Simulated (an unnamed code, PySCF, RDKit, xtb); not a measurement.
# C2H9BO: which of the isomers drawn lies lowest?

A sample of isomers of C2H9BO is drawn. Aim: find which of them has the lowest free energy at 298.15 K, then its properties. The sample is small against all isomers, and the most stable one of this formula need not be in it.

Plan: many cheap relaxations first (GFN2-xTB), then density-functional screening, relaxation at PBE0-D4/def2-SVP, vibrations and a final energy. The numbers are computed, not measured.

5 further runs of the same task are left out: 5 set aside as unsound or not needed.

## (1) Candidates

Isomers were drawn by moving bonds and hydrogen atoms under normal valences; this is a sample, not all of them. O–O, O–halogen and N–halogen bonds and N–N–N chains are not drawn. That gives 9 candidates.

| label | SMILES | spin |
| --- | --- | --- |
| c033 | [BH3-][O+](C)C | singlet |
| c090 | C[BH2-][OH+]C | singlet |
| c106 | [BH3-]CC[OH2+] | singlet |
| c144 | C[BH2-]C[OH2+] | singlet |
| c343 | [BH3-][C@H](C)[OH2+] | singlet |
| c361 | C[BH-](C)[OH2+] | singlet |
| c460 | [BH3-]C[OH+]C | singlet |
| c649 | CC[BH2-][OH2+] | singlet |
| c718 | [BH3-][OH+]CC | singlet |

Candidates are built by distance geometry, with a force field where one applies, in up to four conformers (letters a to d).

**Question.** With final energies at CCSD(T)/def2-SVP + MP2/def2-TZVPP - MP2/def2-SVP, which structure will this search put lowest in free energy, and by what margin?

| quantity | value |
| --- | --- |
| lowest structure found | C[BH-](C)[OH2+], singlet, C1 |
| next finalist | CC[BH2-][OH2+], singlet, 10.7 kcal/mol higher in G |
| share at equilibrium, among the finalists | 100.0 % |
| harmonic wavenumbers, lowest and highest (PBE0-D4/def2-SVP) | 136 and 3901 cm⁻¹ |
| rotational constants, same geometry | 0.2328, 0.2251, 0.1326 cm⁻¹ |
| dipole moment (PBE0/def2-TZVPD) | 3.61 D |
| HOMO energy (PBE0/def2-TZVPD) | -7.74 eV |
| LUMO energy (PBE0/def2-TZVPD) | -0.71 eV |
| HOMO–LUMO gap (PBE0/def2-TZVPD) | 7.03 eV |
| lowest excitation (TD-PBE0/def2-SVPD) | 6.11 eV (f = 0.006) |
| strongest of the states computed, same level | 8.09 eV (f = 0.099) |
| lowest triplet excitation, same level, Tamm-Dancoff | 5.99 eV |
| vertical ionisation energy | 9.97 eV |
| vertical electron affinity | -0.35 eV (unbound: the value depends on the basis) |
| vertical triplet less singlet | +6.20 eV |

The lowest structure found is `C[BH-](C)[OH2+]`. The margin of 10.7 kcal/mol over the next finalist is beyond the usual error of the last level; it says nothing of structures that weren't ranked. HF/STO-3G, r2SCAN-D4/def2-SVP, PBE0-D4/def2-SVP, HF/def2-SVP and MP2/def2-SVP already put its bonding pattern lowest among the structures in one piece; GFN2-xTB favours the singlet [BH3-][OH+]CC (c718a, not a finalist). 2 minima inside the window were never screened. The search is not exhaustive (a finite list of starts, one conformer a finalist), so a lower isomer can't be ruled out. Only 9 drawn patterns were tried, so whole families of isomers are missing, and the result ranks this sample alone. The lowest isomer need not be the one that is made and kept in a bottle, which depends on barriers.

One program was a development build of the unnamed code.
